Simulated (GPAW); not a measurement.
# CuF (P4/mmm) in GPAW: a series of runs

The runs below take CuF through Fermi surface, phonons, with PBE+D4, PBEsol.

Everything below comes from runs of GPAW 26.7.0. Logs are shortened: lines on timing, memory, paths and dates and some standing lists are left out, and cuts for length are marked. The log counts tension as positive stress, the text compression.

### 1 The structure

Symmetry: P4/mmm, No. 123, tetragonal system. Conventional cell: a = 2.471 Å, b = 2.471 Å, c = 3.417 Å, α = 90.00°, β = 90.00°, γ = 90.00°. Around Cu (site symmetry 4/mmm) lie 8 F at 2.44 Å and 4 Cu at 2.47 Å. F (site symmetry 4/mmm) has 8 Cu at 2.44 Å and 4 F at 2.47 Å as nearest neighbours.

The cell was built by a generator and needn't be a form met in nature.

### 2 Fermi surface, PBE+D4

The input, run.py:

```python
import json
import numpy as np
from ase.calculators.mixing import SumCalculator
from ase.dft.bandgap import bandgap
from ase.io import read, write
from ase.units import GPa
from dftd4.ase import DFTD4
from gpaw import GPAW, PW

atoms = read('POSCAR')

calc = GPAW(mode=PW(680),
            xc='PBE',
            kpts={'size': (7, 7, 5), 'gamma': True},
            occupations={'name': 'fermi-dirac', 'width': 0.01},
            nbands=19,
            convergence={'density': 1e-05, 'energy': 1e-05},
            maxiter=150,
            txt='gpaw.txt')
atoms.calc = SumCalculator([calc, DFTD4(method='pbe')])
energy = atoms.get_potential_energy()
forces = atoms.get_forces()
stress = atoms.get_stress()
calc.write('gs.gpw')
write('result.traj', atoms)
print(f'Energy: {energy:.6f} eV')
print('Forces (eV/A):')
print(forces.round(4))
print('Stress (GPa):', (stress / GPa).round(3))
print('Fermi level:', round(calc.get_fermi_level(), 4), 'eV')
print(f'Gap: {bandgap(calc)[0]:.4f} eV, direct: {bandgap(calc, direct=True)[0]:.4f} eV')

size = (12, 12, 8)
dense = calc.fixed_density(kpts={'size': size, 'gamma': True}, update_fermi_level=True,
                           convergence={'bands': 'CBM+2.0', 'eigenstates': 1e-7}, txt='dense.txt')
ef = dense.get_fermi_level()
index = np.round(dense.get_bz_k_points() * size).astype(int) % size
recip = 2 * np.pi * atoms.cell.reciprocal()
sheets = []
for s, e_kn in enumerate(dense.eigenvalues()):
    for n in range(e_kn.shape[1] - 2):
        if e_kn[:, n].min() < ef < e_kn[:, n].max():
            e = np.empty(size)
            e[tuple(index.T)] = e_kn[dense.get_bz_to_ibz_map(), n] - ef
            de = np.array([(np.roll(e, -1, c) - np.roll(e, 1, c)) * size[c] / 2 for c in range(3)])
            v = np.linalg.norm(np.einsum('vc,cxyz->vxyz', np.linalg.inv(recip), de), axis=0)
            w = np.exp(-(e / 0.1)**2) / (0.1 * np.pi**0.5)
            sheets.append({'spin': s, 'band': n, 'filled': (e < 0).mean(), 'dos': w.mean(), 'bottom': e.min(), 'top': e.max(),
                           'velocity': (w * v).sum() / w.sum() * 1.519267e5, 'slice': e[:, :, 0].round(3).tolist()})
            print(f'spin {s} band {n}: filled share {sheets[-1]["filled"]:.3f}, from {e.min():.3f} to {e.max():.3f} eV,',
                  f'{w.mean():.3f} states/eV, mean velocity {sheets[-1]["velocity"]:.3e} m/s')
print('Fermi level on the dense mesh:', round(ef, 4), 'eV,', len(sheets), 'sheets')
json.dump({'ef': ef, 'sheets': sheets}, open('fermi.json', 'w'))
```

The input, POSCAR:

```
CuF
1.0
    2.4710065500      0.0000000000      0.0000000000
    0.0000000000      2.4710065500      0.0000000000
    0.0000000000      0.0000000000      3.4165013900
Cu F
1 1
Direct
    0.0000000000      0.0000000000      0.0000000000
    0.5000000000      0.5000000000      0.5000000000
```

Potentials or basis: GPAW PAW data sets (gpaw-data 1.2.1), pw.

Run with:

```
$ OMP_NUM_THREADS=1 python run.py
```

gpaw.txt:

```text
__  _  _
 | _ |_)|_||  |
 |__||  | ||/\| - 26.7.0

Input parameters:
  mode=PW(ecut=680.0),
  convergence={'density': 1e-05, 'energy': 1e-05},
  kpts=MonkhorstPack(size=(7, 7, 5), gamma=True),
  maxiter=150,
  nbands=19,
  occupations=Occupations(name='fermi-dirac', width=0.01),
  xc=XC(name='PBE')

Diagonalizing LCAO Hamiltonian
Converting LCAO to pw mode
   .-----.
  /|     |
 * |     |
 | | F   |
 | .-----.
 |/     /
 Cu----*

Atoms  # Å, Bohr magnetons
|   | symbol |        x |        y |        z |    initial magnetic moments |
|---|--------|----------|----------|----------|-----------------------------|
| 0 |     Cu | 0.000000 | 0.000000 | 0.000000 | ( 0.0000,  0.0000,  0.0000) |
| 1 |      F | 1.235503 | 1.235503 | 1.708251 | ( 0.0000,  0.0000,  0.0000) |

Unit cell  # Å
| periodic |        x |        y |        z |  lengths |    angles |
|----------|----------|----------|----------|----------|-----------|
|      yes | 2.471007 | 0.000000 | 0.000000 | 2.471007 | 90.000000 |
|      yes | 0.000000 | 2.471007 | 0.000000 | 2.471007 | 90.000000 |
|      yes | 0.000000 | 0.000000 | 3.416501 | 3.416501 | 90.000000 |

Number of symmetries: 16
Symmetry operations  # r_c * U_cc + t_c -> r_c
|    | kind |            matrix            |
|----|------|------------------------------|
|  0 |  E   |  1, 0, 0,  0, 1, 0,  0, 0, 1 |
|  1 |  σ   |  1, 0, 0,  0, 1, 0,  0, 0,-1 |
|  2 |  σ   |  1, 0, 0,  0,-1, 0,  0, 0, 1 |
|  3 |  C2  |  1, 0, 0,  0,-1, 0,  0, 0,-1 |
|  4 |  σ   |  0, 1, 0,  1, 0, 0,  0, 0, 1 |
|  5 |  C2  |  0, 1, 0,  1, 0, 0,  0, 0,-1 |
|  6 |  C4  |  0, 1, 0, -1, 0, 0,  0, 0, 1 |
|  7 |  S4  |  0, 1, 0, -1, 0, 0,  0, 0,-1 |
|  8 |  C4  |  0,-1, 0,  1, 0, 0,  0, 0, 1 |
|  9 |  S4  |  0,-1, 0,  1, 0, 0,  0, 0,-1 |
| 10 |  σ   |  0,-1, 0, -1, 0, 0,  0, 0, 1 |
| 11 |  C2  |  0,-1, 0, -1, 0, 0,  0, 0,-1 |
| 12 |  σ   | -1, 0, 0,  0, 1, 0,  0, 0, 1 |
| 13 |  C2  | -1, 0, 0,  0, 1, 0,  0, 0,-1 |
| 14 |  C2  | -1, 0, 0,  0,-1, 0,  0, 0, 1 |
| 15 |  i   | -1, 0, 0,  0,-1, 0,  0, 0,-1 |

BZ-sampling:
  Number of BZ points: 245
  Number of IBZ points: 30

  Monkhorst-Pack size: [7, 7, 5]
  Monkhorst-Pack shift: [0, 0, 0]

K-points  # in reciprocal-cell coordinates
|     |                                coordinates |     weight |
|-----|--------------------------------------------|------------|
|   0 | (  0.00000000,   0.00000000,   0.00000000) | 0.00408163 |
|   1 | (  0.00000000,   0.00000000,   0.20000000) | 0.00816327 |
|   2 | (  0.00000000,   0.00000000,   0.40000000) | 0.00816327 |
|   3 | (  0.14285714,   0.00000000,   0.00000000) | 0.01632653 |
|   4 | (  0.14285714,   0.00000000,   0.20000000) | 0.03265306 |
|   5 | (  0.14285714,   0.00000000,   0.40000000) | 0.03265306 |
|   6 | (  0.14285714,   0.14285714,   0.00000000) | 0.01632653 |
|   7 | (  0.14285714,   0.14285714,   0.20000000) | 0.03265306 |
|   8 | (  0.14285714,   0.14285714,   0.40000000) | 0.03265306 |
|   9 | (  0.28571429,   0.00000000,   0.00000000) | 0.01632653 |
| ... |                                            |            |
|  29 | (  0.42857143,   0.42857143,   0.40000000) | 0.03265306 |

Plane wave coefficients: 855
Cutoff: 680.0 eV

Spin-components: 1 (collinear spins)
Bands:           19
Projectors:      11
Spin-degeneracy: 2
Datatype:        complex128

Parallelization:
  kpt:    1
  domain: 1
  band:   1

Density:
  Valence electrons: 18.0
  Components: 1
  Grid points: [15 15 21]
  Charge: 0.0  # |e|

Potential:
  Grid points: [15 15 21]

species:
  Cu:
    name:    Copper
    Z:       29.0
    valence: 11
    core:    18
    charge:  0.0  # [|e|]
    compensation charges:
      type: gauss
      rc: 0.33  # [Å]
      lmax: 2
    cutoffs:
      filter: 2.06  # [Å]
      core: 2.43  # [Å]
    projectors
    | kind |    occ | energy [eV] | rcut [Å] |
    |------|--------|-------------|----------|
    |   4s |  1.000 |      -4.609 |    1.164 |
    |   4p |  0.000 |      -0.698 |    1.164 |
    |   3d | 10.000 |      -5.039 |    1.058 |
    |    s |        |      22.603 |    1.164 |
    |    p |        |      26.513 |    1.164 |
    |    d |        |      22.172 |    1.058 |

    Using partial waves for Cu as LCAO basis

  F:
    name:    Fluorine
    Z:       9.0
    valence: 7
    core:    2
    charge:  0.0  # [|e|]
    compensation charges:
      type: gauss
      rc: 0.20  # [Å]
      lmax: 2
    cutoffs:
      filter: 1.14  # [Å]
      core: 0.74  # [Å]
    projectors
    | kind |    occ | energy [eV] | rcut [Å] |
    |------|--------|-------------|----------|
    |   2s |  2.000 |     -29.898 |    0.635 |
    |   2p |  5.000 |     -11.110 |    0.635 |
    |    s |        |      -2.687 |    0.635 |
    |    p |        |      16.102 |    0.635 |
    |    d |        |       0.000 |    0.635 |

    Using partial waves for F as LCAO basis

Reference energy: -47735.532626  # eV

eigensolver:
  PPCG
  Converge bands: occupied
  niter=2

density mixing:
  MSR1-Mixer
  Pratt-step length: 0.05
  Maximum mixing coefficient: 0.75
  Old densities: 10
  SVD Regularization: 0.005
  Good broyden scale: 1.0
  Trust region scale: 1.0
  Backstep threshold: 4.0
  History deletion threshold: 6.0
  Fourier metric: weight=20.0, sigma=0.015

occupation numbers:
  Fermi-Dirac:
    width: 0.0100  # eV

poisson solver:
  ecut: 5440.0  # eV

xc functional:
  name: PBE with 2 nearest neighbor stencil

convergence criteria:
- Maximum integral of absolute [dens]ity change: 1e-05 electrons / valence electron
- Maximum [total energy] change in last 3 cyles: 1e-05 eV / valence electron
- Maximum integral of absolute [eigenst]ate change: 4e-08 eV^2 / valence electron
maximum number of iterations: 150

SCF iterations
|iter     | |      energy | eigst |  dens |
|---------|-|-------------|-------|-------|
|iter:   1| |   -7.923085 | -0.56 |       |
|iter:   2| |   -7.380648 | -2.48 | -1.11 |
|iter:   3| |   -6.670753 | -1.69 | -1.22 |
|iter:   4| |   -6.643265 | -3.72 | -1.65 |
|iter:   5| |   -6.629972 | -3.41 | -1.83 |
|iter:   6| |   -6.629535 | -4.22 | -2.36 |
|iter:   7| |   -6.629559 | -5.47 | -3.13 |
|iter:   8| |   -6.629562c| -6.62 | -3.66 |
|iter:   9| |   -6.629562c| -7.64c| -4.15 |
|iter:  10| |   -6.629562c| -7.60c| -4.82 |
|iter:  11| |   -6.629562c| -8.48c| -5.38c|

Converged in 11 steps
Energy contributions relative to reference atoms: (reference = -47735.532626)

Energy contributions:
  Kinetic:           7.972343
  Coulomb:          -7.970330
  Zero:              0.177281
  External:          0.000000
  Xc:               -6.808493
  Entropy:          -0.000725
  Spinorbit:         0.000000
  ----------------------------
  Free energy:      -6.629925
  Extrapolated:     -6.629562

dipole moment: (-5.202504, -5.202504, -7.193167)  # |e|*Ang

Fermi level: 5.091
Eigenvalues  # (at kpt = [0.000, 0.000, 0.000])
| band index |      eig [eV] | occ [0-2] |
|------------|---------------|-----------|
|          0 |       -18.123 |     2.000 |
|        ... |               |           |
|          2 |         1.525 |     2.000 |
|          3 |         2.567 |     2.000 |
|          4 |         2.584 |     2.000 |
|          5 |         2.584 |     2.000 |
|          6 |         4.375 |     2.000 |
|          7 |         4.596 |     2.000 |
[... 9 lines left out ...]
|         17 |        35.699 |     0.000 |
|         18 |        36.093 |     0.000 |

No gap
No difference between direct/indirect transitions

Forces  # eV/Ang
|       x |       y |       z |
|---------|---------|---------|
| 0.00000 | 0.00000 | 0.00000 |  # Cu   0
| 0.00000 | 0.00000 | 0.00000 |  # F    1

Stress tensor  # eV/Ang^3
|         x |         y |        z |
|-----------|-----------|----------|
| -0.073537 |  0.000000 | 0.000000 |
|  0.000000 | -0.073537 | 0.000000 |
|  0.000000 |  0.000000 | 0.072066 |

# Writing to gs.gpw (mode='')
```

It took 36 s on 1 thread of AMD EPYC 7R43 (Zen 3), shared host; peak memory 0.22 GiB.

What came out:

| Quantity | Value |
| --- | --- |
| Free energy | -7.1752 eV |
| Pressure | 0.7 GPa |
| Band gap on the k mesh | none (metal or under the smearing width) |
| Dispersion energy per atom | -0.273 eV |

Caveat: the k mesh is coarse (spacing up to 0.37 Å⁻¹), so the values aren't converged; with this Cu data set, volumes or pressures lay over 1.5 % or 2 GPa off other programs in two to four cells of ten; the cutoff is short for stress and forces, so pressures can be off by a GPa or more; the run has no spin polarisation; semilocal functionals often make such compounds metallic where correlation or magnetic order opens a gap, which also shifts bond lengths; pairwise dispersion overbinds metals, which lowers pressure and volume. With open d or f shells a metallic result of PBE can be an artefact of self-interaction; +U or a hybrid may open a gap.

[end of part 1 of 2]
